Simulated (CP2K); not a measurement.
# PBE/TZV2P-MOLOPT-PBE-GTH (core potential) run of SnNH2F (SMILES [NH2][Sn][F])

Aim: the energy change on altering one bond length of SnNH2F at PBE/TZV2P-MOLOPT-PBE-GTH (core potential), from 2 runs. 

Program for the calculation: CP2K 2026.2.

1 further run of the same task is left out (set aside as unsound or not needed). Runs told in other sessions of the task aren't counted.

## 1. The system as given

SnNH2F: 5 atoms, total charge 0, spin state singlet. As SMILES, `[NH2][Sn][F]`. Geometry: relaxed at PBE0-D4/def2-TZVP. This is one conformer, not always the lowest.

Bond lengths: N1–Sn2 2.003 Å, Sn2–F3 1.951 Å, N1–H4 1.008 Å, N1–H5 1.010 Å. Angles: N1–Sn2–F3 92.0°, Sn2–N1–H4 126.2°, Sn2–N1–H5 121.8°, H4–N1–H5 112.0°.

## 2. The energy at PBE/TZV2P-MOLOPT-PBE-GTH (core potential)

Input file mol.inp:

```
&GLOBAL
    PROJECT_NAME mol
    RUN_TYPE ENERGY
    PRINT_LEVEL MEDIUM
&END GLOBAL

&FORCE_EVAL
    METHOD QS
    &DFT
        BASIS_SET_FILE_NAME BASIS_MOLOPT_UZH
        POTENTIAL_FILE_NAME POTENTIAL_UZH
        &QS
            METHOD GPW
            EPS_DEFAULT 1.0E-10
        &END QS
        &MGRID
            CUTOFF 400
            REL_CUTOFF 50
            NGRIDS 4
        &END MGRID
        &POISSON
            PERIODIC NONE
            POISSON_SOLVER MULTIPOLE
        &END POISSON
        &SCF
            SCF_GUESS ATOMIC
            EPS_SCF 1.0E-06
            MAX_SCF 30
            &OT
                MINIMIZER DIIS
                PRECONDITIONER FULL_ALL
            &END OT
            &OUTER_SCF
                EPS_SCF 1.0E-06
                MAX_SCF 8
            &END OUTER_SCF
        &END SCF
        &XC
            &XC_FUNCTIONAL PBE
            &END XC_FUNCTIONAL
        &END XC
        &PRINT
            &MOMENTS
                PERIODIC F
                REFERENCE COM
                MAX_MOMENT 1
            &END MOMENTS
            &MO_CUBES
                NLUMO 3
                NHOMO -1
                WRITE_CUBE F
            &END MO_CUBES
            &HIRSHFELD OFF
            &END HIRSHFELD
        &END PRINT
    &END DFT
    &SUBSYS
        &CELL
            ABC 8.7 10.1 9.6
            PERIODIC NONE
        &END CELL
        &COORD
            UNIT bohr
            N     -0.5723980     0.9363593    -0.7432293
            Sn     0.6404282    -0.1014783     2.6894582
            F      1.8271762    -3.3559646     1.4254204
            H     -1.4112475     2.5876020    -1.1888267
            H     -0.3896615    -0.2057912    -2.2612463
        &END COORD
        &TOPOLOGY
            &CENTER_COORDINATES
            &END CENTER_COORDINATES
        &END TOPOLOGY
        &KIND N
            BASIS_SET TZV2P-MOLOPT-PBE-GTH-q5
            POTENTIAL GTH-PBE-q5
        &END KIND
        &KIND Sn
            BASIS_SET TZV2P-MOLOPT-PBE-GTH-q14
            POTENTIAL GTH-PBE-q14
        &END KIND
        &KIND F
            BASIS_SET TZV2P-MOLOPT-PBE-GTH-q7
            POTENTIAL GTH-PBE-q7
        &END KIND
        &KIND H
            BASIS_SET TZV2P-MOLOPT-PBE-GTH-q1
            POTENTIAL GTH-PBE-q1
        &END KIND
    &END SUBSYS
&END FORCE_EVAL
```

Command:

```console
$ OMP_NUM_THREADS=1 cp2k.psmp -i mol.inp > mol.out 2>&1
```

What it wrote:

```text
CP2K| version string:                                       CP2K version 2026.2
[...]
 GLOBAL| Method name                                                        CP2K
[...]
 GLOBAL| Run type                                                         ENERGY
[...]
 DFT| Spin restricted Kohn-Sham (RKS) calculation                            RKS
 DFT| Multiplicity                                                             1
[...]
 DFT| Charge                                                                   0
[...]
 FUNCTIONAL| PBE:
 QS| Method:                                                                 GPW
[...]
 QS| Density cutoff [a.u.]:                                                200.0
[...]
 QS| Relative density cutoff [a.u.]:                                        25.0
[...]
                             - Atoms:                                          5
[...]
                             - Spherical basis functions:                    127
[...]
 Number of electrons:                                                         28
[...]
     1 OT DIIS     0.15E+00    1.0     0.23700856       -98.9213042845 -9.89E+01
[...]
    16 OT DIIS     0.15E+00    1.1     0.00000071      -102.9473688670 -1.05E-10
  *** SCF run converged in    16 steps ***
[...]
  Overlap energy of the core charge distribution:               0.00000021891715
  Self energy of the core charge distribution:               -199.36935098255137
  Core Hamiltonian energy:                                     58.34567988874570
  Hartree energy:                                              54.22077563915291
  Exchange-correlation energy:                                -16.14447363122494
  Total energy:                                              -102.94736886696055
[...]
                     Mulliken Population Analysis
 #  Atom  Element  Kind  Atomic population                           Net charge
       1     N        1          5.404309                             -0.404309
       2     Sn       2         13.231379                              0.768621
       3     F        3          7.526614                             -0.526614
       4     H        4          0.933532                              0.066468
       5     H        4          0.904166                              0.095834
 # Total charge                             28.000000                  0.000000
[...]
  Dipole moment [Debye]
    X= -0.1157495E+01 Y=  0.2597217E+01 Z=  0.3114884E-01  Total=      2.8436423
[...]
 WARNING : did not converge in ot_eigensolver
 number of iterations          299  exceeded maximum
 current gradient / target gradient   1.9209723252312227E-004  /    1.0000000000000001E-005
[...]
 HOMO - LUMO gap [eV] :    3.646704
 ENERGY| Total FORCE_EVAL ( QS ) energy [hartree]           -102.947368866960545
[...]
```

Run time: 51 s. Hardware: 1 thread of Arm Neoverse V1, shared host; peak memory 0.69 GiB.

## 3. The distorted shape, same level

Input file molecule.xyz:

```xyz
5

N      0.052220    -0.203541    -0.204660
Sn     0.694020    -0.752741     1.611840
F      1.322020    -2.474941     0.942940
H     -0.746800     1.369300    -0.629100
H      0.148920    -0.807941    -1.007960
```

Input file job.inp:

```
&GLOBAL
  PROJECT_NAME job
  RUN_TYPE ENERGY
  PRINT_LEVEL MEDIUM
&END

&FORCE_EVAL
  METHOD Quickstep
  &DFT
    BASIS_SET_FILE_NAME BASIS_MOLOPT_UZH
    POTENTIAL_FILE_NAME POTENTIAL_UZH
    CHARGE 0
    MULTIPLICITY 1
    &QS
      METHOD GPW
      EPS_DEFAULT 1.0E-10
    &END
    &MGRID
      CUTOFF 400
      REL_CUTOFF 50
      NGRIDS 4
    &END
    &POISSON
      PERIODIC NONE
      POISSON_SOLVER MULTIPOLE
    &END
    &SCF
      SCF_GUESS ATOMIC
      EPS_SCF 1.0E-06
      MAX_SCF 150
      ADDED_MOS 3
      &DIAGONALIZATION
        ALGORITHM STANDARD
      &END
      &MIXING
        METHOD BROYDEN_MIXING
        ALPHA 0.3
        NBUFFER 8
      &END
    &END
    &XC
      &XC_FUNCTIONAL PBE
      &END
    &END
    &PRINT
      &MOMENTS
        PERIODIC F
        REFERENCE COM
        MAX_MOMENT 1
      &END
      &MO ON
        ENERGIES T
        OCCUPATION_NUMBERS T
        NDIGITS 6
        &EACH
          QS_SCF 0
        &END
        ADD_LAST NUMERIC
      &END
      &HIRSHFELD OFF
      &END
    &END
  &END
  &SUBSYS
    &CELL
      ABC [angstrom] 9.1 10.8 9.6
      PERIODIC NONE
    &END
    &TOPOLOGY
      COORD_FILE_NAME molecule.xyz
      COORD_FILE_FORMAT XYZ
      &CENTER_COORDINATES
      &END
    &END
    &KIND N
      BASIS_SET TZV2P-MOLOPT-PBE-GTH-q5
      POTENTIAL GTH-PBE-q5
    &END
    &KIND Sn
      BASIS_SET TZV2P-MOLOPT-PBE-GTH-q14
      POTENTIAL GTH-PBE-q14
    &END
    &KIND F
      BASIS_SET TZV2P-MOLOPT-PBE-GTH-q7
      POTENTIAL GTH-PBE-q7
    &END
    &KIND H
      BASIS_SET TZV2P-MOLOPT-PBE-GTH-q1
      POTENTIAL GTH-PBE-q1
    &END
  &END
&END
```

Command:

```console
$ OMP_NUM_THREADS=1 cp2k.psmp -i job.inp > job.out 2>&1
```

What it wrote:

```text
CP2K| version string:                                       CP2K version 2026.2
[...]
 GLOBAL| Method name                                                        CP2K
[...]
 GLOBAL| Run type                                                         ENERGY
[...]
 DFT| Spin restricted Kohn-Sham (RKS) calculation                            RKS
 DFT| Multiplicity                                                             1
[...]
 DFT| Charge                                                                   0
[...]
 FUNCTIONAL| PBE:
 QS| Method:                                                                 GPW
[...]
 QS| Density cutoff [a.u.]:                                                200.0
[...]
 QS| Relative density cutoff [a.u.]:                                        25.0
[...]
                             - Atoms:                                          5
[...]
                             - Spherical basis functions:                    127
[...]
 Number of electrons:                                                         28
[...]
     1 NoMix/Diag. 0.30E+00    1.2     0.86255970      -102.5561599058 -1.03E+02
[...]
    22 Broy./Diag. 0.30E+00    1.5     0.00000071      -102.8156998189 -2.33E-06
  *** SCF run converged in    22 steps ***
[...]
  Overlap energy of the core charge distribution:               0.00000010790324
  Self energy of the core charge distribution:               -199.36935098255137
  Core Hamiltonian energy:                                     57.91899915916225
  Hartree energy:                                              54.59479954207039
  Exchange-correlation energy:                                -15.96014764548453
  Total energy:                                              -102.81569981889999
[...]
                     Mulliken Population Analysis
 #  Atom  Element  Kind  Atomic population                           Net charge
       1     N        1          5.472542                             -0.472542
       2     Sn       2         13.245795                              0.754205
       3     F        3          7.516408                             -0.516408
       4     H        4          0.837193                              0.162807
       5     H        4          0.928061                              0.071939
 # Total charge                             28.000000                  0.000000
[...]
  Dipole moment [Debye]
    X= -0.1028958E+01 Y=  0.2490247E+01 Z=  0.4016490E+00  Total=      2.7242258
 ENERGY| Total FORCE_EVAL ( QS ) energy [hartree]           -102.815699818899986
[...]
```

It took 32 s on 1 thread of Arm Neoverse V1, shared host; peak memory 1.4 GiB.

## 4. Results

At PBE/TZV2P-MOLOPT-PBE-GTH (core potential):

| quantity | value |
| --- | --- |
| first shape: total energy | -102.94737 Eh |
| first shape: dipole moment | 2.84 D |
| first shape: HOMO energy | -6.28 eV |
| first shape: LUMO energy | -2.64 eV |
| first shape: HOMO–LUMO gap | 3.65 eV |
| distorted shape: total energy | -102.81570 Eh |
| distorted shape: dipole moment | 2.72 D |
| distorted shape: HOMO energy | -6.15 eV |
| distorted shape: LUMO energy | -3.96 eV |
| distorted shape: HOMO–LUMO gap | 2.19 eV |
| energy change with the N1–H4 bond stretched from 1.008 to 1.815 Å | 3.583 eV |

What this shows: One bond (distorted shape) is far stretched, which a spin-restricted single reference describes badly; a broken-symmetry solution may lie lower. With the N1–H4 bond stretched from 1.008 to 1.815 Å the energy rises by 3.58 eV (83 kcal/mol). The first shape isn't relaxed at this level, so the change isn't measured from a minimum. A restricted reference can't describe the breaking bond well at this length.
